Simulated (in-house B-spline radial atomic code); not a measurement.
# Cf¹⁴⁺: binding energies from hole states, part 2 of 2

Aim: binding energies of the shells of Cf¹⁴⁺, from runs with electrons taken out, set against the orbital energies of the parent.

Calculated with an in-house B-spline radial atomic code; Dirac-Coulomb Hartree-Fock. Aim: binding energies of the shells of Cf¹⁴⁺, from runs with electrons taken out, set against the orbital energies of the parent. Earlier steps stand in the parts before.

## Step 6: The 4d3/2 hole

The run's settings:

```ini
Z = 98
electrons = 83.0
configuration = 1s2 2s2 2p6 3s2 3p6 3d10 4s2 4p6 4d-3 4d+6 4f14 5s2 5p6 5d10 5f3 6s2 6p1
hamiltonian = dirac
method = hf
spin_polarised = False
nucleus = fermi
rms_radius = 5.843482606682491
mass_number = 251
atomic_mass = 251.079587171
speed_of_light = 137.035999084
```

From the record:

```text
status: converged
iterations: 9
energy [hartree]: {"total": -32958.0972885, "kinetic": 41830.3378856, "nuclear": -85494.0975837, "coulomb": 11211.928325, "exact_exchange": -506.265915429}
breit [hartree]: {"gaunt": 52.9612, "retardation": -5.53903, "frequency_dependence": -1.368818}
qed [hartree]: {"self_energy": 44.88476, "uehling": -12.39456, "wichmann_kroll": 0.7059937}
recoil [hartree]: 0.03969177
total_with_corrections [hartree]: -32878.8080587
orbitals [hartree, bohr; first row names the columns]:
  - ["name", "occ", "eps", "<r>"]
  - ["1s1/2", 2.0, -5009.3485, 0.0124]
  - ["2s1/2", 2.0, -976.12508, 0.051143]
  - ["2p1/2", 2.0, -942.86691, 0.041061]
  - ["2p3/2", 4.0, -749.19325, 0.052106]
  - ["3s1/2", 2.0, -263.61309, 0.13344]
  - ["3p1/2", 2.0, -248.43572, 0.12497]
  - ["3p3/2", 4.0, -202.62391, 0.14464]
  - ["3d3/2", 4.0, -179.07647, 0.12456]
  - ["3d5/2", 6.0, -170.27874, 0.13012]
  - ["4s1/2", 2.0, -79.804279, 0.2876]
  - ["4p1/2", 2.0, -72.603923, 0.28495]
  - ["4p3/2", 4.0, -60.240591, 0.32128]
  - ["4d3/2", 3.0, -49.175, 0.31691]
  - ["4d5/2", 6.0, -46.928595, 0.32583]
  - ["4f5/2", 6.0, -32.216328, 0.30915]
  - ["4f7/2", 8.0, -31.738419, 0.31417]
  - ["5s1/2", 2.0, -26.974589, 0.58281]
  - ["5p1/2", 2.0, -23.944635, 0.60036]
  - ["5p3/2", 4.0, -20.62014, 0.66886]
  - ["5d3/2", 4.0, -15.976057, 0.71518]
  - ["5d5/2", 6.0, -15.465088, 0.73797]
  - ["5f5/2", 1.2857, -10.374726, 0.85469]
  - ["5f7/2", 1.7143, -10.284089, 0.86526]
  - ["6s1/2", 2.0, -11.338462, 1.1161]
  - ["6p1/2", 0.33333, -10.303815, 1.1734]
  - ["6p3/2", 0.66667, -9.3517194, 1.287]
sum_r [bohr^k]: {"-1": 872.6354, "1": 30.89009, "2": 20.47146}
energy_minus_base [hartree]: 46.839464
energy_minus_base_with_corrections [hartree]: 46.7738599
```

It took 1.6 s on 1 thread, shared host.

## Step 7: The 4d5/2 hole

The run's settings:

```ini
Z = 98
electrons = 83.0
configuration = 1s2 2s2 2p6 3s2 3p6 3d10 4s2 4p6 4d-4 4d+5 4f14 5s2 5p6 5d10 5f3 6s2 6p1
hamiltonian = dirac
method = hf
spin_polarised = False
nucleus = fermi
rms_radius = 5.843482606682491
mass_number = 251
atomic_mass = 251.079587171
speed_of_light = 137.035999084
```

From the record:

```text
status: converged
iterations: 9
energy [hartree]: {"total": -32960.3310044, "kinetic": 41837.212416, "nuclear": -85506.1580568, "coulomb": 11215.0541512, "exact_exchange": -506.439514799}
breit [hartree]: {"gaunt": 52.99452, "retardation": -5.539382, "frequency_dependence": -1.367048}
qed [hartree]: {"self_energy": 44.87925, "uehling": -12.39439, "wichmann_kroll": 0.7059844}
recoil [hartree]: 0.0396856
total_with_corrections [hartree]: -32881.012382
orbitals [hartree, bohr; first row names the columns]:
  - ["name", "occ", "eps", "<r>"]
  - ["1s1/2", 2.0, -5009.2233, 0.0124]
  - ["2s1/2", 2.0, -976.02639, 0.051144]
  - ["2p1/2", 2.0, -942.81769, 0.041064]
  - ["2p3/2", 4.0, -749.05737, 0.052107]
  - ["3s1/2", 2.0, -263.55224, 0.13344]
  - ["3p1/2", 2.0, -248.39462, 0.12497]
  - ["3p3/2", 4.0, -202.55449, 0.14463]
  - ["3d3/2", 4.0, -179.09802, 0.12442]
  - ["3d5/2", 6.0, -170.16546, 0.13027]
  - ["4s1/2", 2.0, -79.775148, 0.28764]
  - ["4p1/2", 2.0, -72.805528, 0.28501]
  - ["4p3/2", 4.0, -60.107807, 0.32141]
  - ["4d3/2", 4.0, -49.182515, 0.31532]
  - ["4d5/2", 5.0, -46.882201, 0.32768]
  - ["4f5/2", 6.0, -32.323941, 0.3093]
  - ["4f7/2", 8.0, -31.612743, 0.31431]
  - ["5s1/2", 2.0, -26.968749, 0.58292]
  - ["5p1/2", 2.0, -23.959018, 0.60015]
  - ["5p3/2", 4.0, -20.609362, 0.66914]
  - ["5d3/2", 4.0, -15.998648, 0.71602]
  - ["5d5/2", 6.0, -15.447153, 0.73701]
  - ["5f5/2", 1.2857, -10.377355, 0.85451]
  - ["5f7/2", 1.7143, -10.278663, 0.86583]
  - ["6s1/2", 2.0, -11.337378, 1.1162]
  - ["6p1/2", 0.33333, -10.306047, 1.1732]
  - ["6p3/2", 0.66667, -9.3493234, 1.2873]
sum_r [bohr^k]: {"-1": 872.7585, "1": 30.88667, "2": 20.47312}
energy_minus_base [hartree]: 44.6057481
energy_minus_base_with_corrections [hartree]: 44.5695366
```

Run time: 1.6 s. Hardware: 1 thread, shared host.

## Step 8: The 4f5/2 hole

The run's settings:

```ini
Z = 98
electrons = 83.0
configuration = 1s2 2s2 2p6 3s2 3p6 3d10 4s2 4p6 4d10 4f-5 4f+8 5s2 5p6 5d10 5f3 6s2 6p1
hamiltonian = dirac
method = hf
spin_polarised = False
nucleus = fermi
rms_radius = 5.843482606682491
mass_number = 251
atomic_mass = 251.079587171
speed_of_light = 137.035999084
```

From the record:

```text
status: converged
iterations: 9
energy [hartree]: {"total": -32974.9951808, "kinetic": 41851.9956412, "nuclear": -85534.2127855, "coulomb": 11214.6329418, "exact_exchange": -507.410978259}
breit [hartree]: {"gaunt": 53.04014, "retardation": -5.550024, "frequency_dependence": -1.368418}
qed [hartree]: {"self_energy": 44.8839, "uehling": -12.39394, "wichmann_kroll": 0.7059595}
recoil [hartree]: 0.03968864
total_with_corrections [hartree]: -32895.6378776
orbitals [hartree, bohr; first row names the columns]:
  - ["name", "occ", "eps", "<r>"]
  - ["1s1/2", 2.0, -5008.9313, 0.0124]
  - ["2s1/2", 2.0, -975.83264, 0.051149]
  - ["2p1/2", 2.0, -942.57042, 0.041068]
  - ["2p3/2", 4.0, -748.89008, 0.052116]
  - ["3s1/2", 2.0, -263.62022, 0.13347]
  - ["3p1/2", 2.0, -248.40704, 0.12499]
  - ["3p3/2", 4.0, -202.64753, 0.14468]
  - ["3d3/2", 4.0, -179.05389, 0.12442]
  - ["3d5/2", 6.0, -170.27473, 0.13018]
  - ["4s1/2", 2.0, -79.886834, 0.28756]
  - ["4p1/2", 2.0, -72.801708, 0.28493]
  - ["4p3/2", 4.0, -60.287269, 0.32119]
  - ["4d3/2", 4.0, -49.091668, 0.31529]
  - ["4d5/2", 6.0, -46.946428, 0.32574]
  - ["4f5/2", 5.0, -32.356371, 0.3088]
  - ["4f7/2", 8.0, -31.784658, 0.31385]
  - ["5s1/2", 2.0, -26.978258, 0.58272]
  - ["5p1/2", 2.0, -23.953569, 0.60016]
  - ["5p3/2", 4.0, -20.620888, 0.66884]
  - ["5d3/2", 4.0, -15.990027, 0.71622]
  - ["5d5/2", 6.0, -15.464373, 0.73798]
  - ["5f5/2", 1.2857, -10.365049, 0.85577]
  - ["5f7/2", 1.7143, -10.288112, 0.86492]
  - ["6s1/2", 2.0, -11.339242, 1.116]
  - ["6p1/2", 0.33333, -10.305565, 1.1733]
  - ["6p3/2", 0.66667, -9.3520136, 1.287]
sum_r [bohr^k]: {"-1": 873.0448, "1": 30.89014, "2": 20.46753}
energy_minus_base [hartree]: 29.9415717
energy_minus_base_with_corrections [hartree]: 29.944041
```

Run time: 1.6 s. Hardware: 1 thread, shared host.

## Step 9: The 4f7/2 hole

The run's settings:

```ini
Z = 98
electrons = 83.0
configuration = 1s2 2s2 2p6 3s2 3p6 3d10 4s2 4p6 4d10 4f-6 4f+7 5s2 5p6 5d10 5f3 6s2 6p1
hamiltonian = dirac
method = hf
spin_polarised = False
nucleus = fermi
rms_radius = 5.843482606682491
mass_number = 251
atomic_mass = 251.079587171
speed_of_light = 137.035999084
```

From the record:

```text
status: converged
iterations: 9
energy [hartree]: {"total": -32975.5938443, "kinetic": 41853.6979131, "nuclear": -85537.9058609, "coulomb": 11216.0753901, "exact_exchange": -507.461286696}
breit [hartree]: {"gaunt": 53.05546, "retardation": -5.550001, "frequency_dependence": -1.368097}
qed [hartree]: {"self_energy": 44.88161, "uehling": -12.39388, "wichmann_kroll": 0.7059561}
recoil [hartree]: 0.03968642
total_with_corrections [hartree]: -32896.2231137
orbitals [hartree, bohr; first row names the columns]:
  - ["name", "occ", "eps", "<r>"]
  - ["1s1/2", 2.0, -5008.8926, 0.0124]
  - ["2s1/2", 2.0, -975.79183, 0.051149]
  - ["2p1/2", 2.0, -942.53149, 0.041068]
  - ["2p3/2", 4.0, -748.84768, 0.052115]
  - ["3s1/2", 2.0, -263.58601, 0.13347]
  - ["3p1/2", 2.0, -248.41763, 0.12501]
  - ["3p3/2", 4.0, -202.58548, 0.14467]
  - ["3d3/2", 4.0, -179.1084, 0.12448]
  - ["3d5/2", 6.0, -170.17636, 0.13014]
  - ["4s1/2", 2.0, -79.873514, 0.28758]
  - ["4p1/2", 2.0, -72.868898, 0.28493]
  - ["4p3/2", 4.0, -60.24223, 0.32125]
  - ["4d3/2", 4.0, -49.224088, 0.31517]
  - ["4d5/2", 6.0, -46.844044, 0.3259]
  - ["4f5/2", 6.0, -32.393957, 0.30891]
  - ["4f7/2", 7.0, -31.736592, 0.31391]
  - ["5s1/2", 2.0, -26.976001, 0.58276]
  - ["5p1/2", 2.0, -23.962168, 0.60005]
  - ["5p3/2", 4.0, -20.615595, 0.66896]
  - ["5d3/2", 4.0, -15.999765, 0.71594]
  - ["5d5/2", 6.0, -15.456111, 0.73829]
  - ["5f5/2", 1.2857, -10.382502, 0.85405]
  - ["5f7/2", 1.7143, -10.273385, 0.86643]
  - ["6s1/2", 2.0, -11.338816, 1.1161]
  - ["6p1/2", 0.33333, -10.306822, 1.1732]
  - ["6p3/2", 0.66667, -9.3509074, 1.2871]
sum_r [bohr^k]: {"-1": 873.0824, "1": 30.88868, "2": 20.46852}
energy_minus_base [hartree]: 29.3429082
energy_minus_base_with_corrections [hartree]: 29.3588049
```

Run time: 1.6 s. Hardware: 1 thread, shared host.

Radial density 4πr²n(r) and radial functions P(r) = rR(r):

```
r (bohr)      4πr²n   4f7/2    5f7/2    6p3/2
 0.00139      47.94  0.0000   0.0000   0.0040
 0.00212      75.26  0.0000   0.0000   0.0084
 0.00325      109.8  0.0000   0.0000   0.0177
 0.00497      142.7  0.0000   0.0000   0.0358
 0.00760      158.0  0.0002   0.0001   0.0690
  0.0116      147.4  0.0008   0.0004   0.1230
  0.0178      137.8  0.0039   0.0018   0.1941
  0.0273      170.0  0.0169   0.0079   0.2424
  0.0417      191.3  0.0656   0.0306   0.1766
  0.0639      157.9  0.2227   0.1032  -0.0770
  0.0977      186.2  0.6131   0.2787  -0.3256
   0.150      145.2  1.2859   0.5527  -0.0873
   0.229      131.6  1.8451   0.6569   0.4353
   0.350      99.59  1.6381   0.1617   0.0587
   0.536      48.29  0.7723  -0.7974  -0.6672
   0.821      30.48  0.1567  -1.2100   0.1969
    1.26      7.019  0.0100  -0.6894   1.1095
    1.92     0.4373  0.0001  -0.1391   0.4964
    2.94   0.001397  0.0000  -0.0057   0.0372
    4.50  4.685e-08  0.0000   0.0000   0.0002
```

On the record's full grid the radial density has clear maxima near r = 0.0076, 0.042, 0.098, 0.28 bohr.

X-ray form factor of the spherical density:

```
sinθ/λ (1/Å)  f (electrons)
           0         83.000
         0.1         81.524
         0.2         77.461
         0.3         71.717
         0.4         65.331
         0.6         53.521
         0.8         44.569
           1         38.035
         1.4         28.858
         1.8         22.250
         2.5         15.499
           4          9.939
           6          5.676
```

## Step 10: What the holes cost

The summary covers parts 1 to 2.

| hole | ΔSCF (eV) | with Breit, QED, recoil (eV) | −ε of the parent (eV) | −ε less ΔSCF (eV) |
| --- | --- | --- | --- | --- |
| 3d5/2 | 4537.23 | 4529.96 | 4569.18 | 31.95 |
| 4s | 2105.90 | 2098.57 | 2118.33 | 12.43 |
| 4p1/2 | 1914.26 | 1907.39 | 1926.95 | 12.69 |
| 4p3/2 | 1576.59 | 1573.46 | 1587.27 | 10.68 |
| 4d3/2 | 1274.57 | 1272.78 | 1285.65 | 11.08 |
| 4d5/2 | 1213.78 | 1212.80 | 1224.30 | 10.51 |
| 4f5/2 | 814.75 | 814.82 | 826.36 | 11.61 |
| 4f7/2 | 798.46 | 798.89 | 809.76 | 11.30 |

**Reading.** Relaxation of the remaining electrons brings each binding energy under −ε, by 32.0 eV for 3d5/2 and 11.30 eV for 4f7/2. The spin-orbit splitting of the 4f hole is 15.93 eV with those corrections. Two partly filled shells share a symmetry and can mix in the average, which may lower the energy, in these hole states: 4p1/2; 4p3/2; 4f5/2; 4f7/2. Values are for the free ion, measured from the vacuum level.
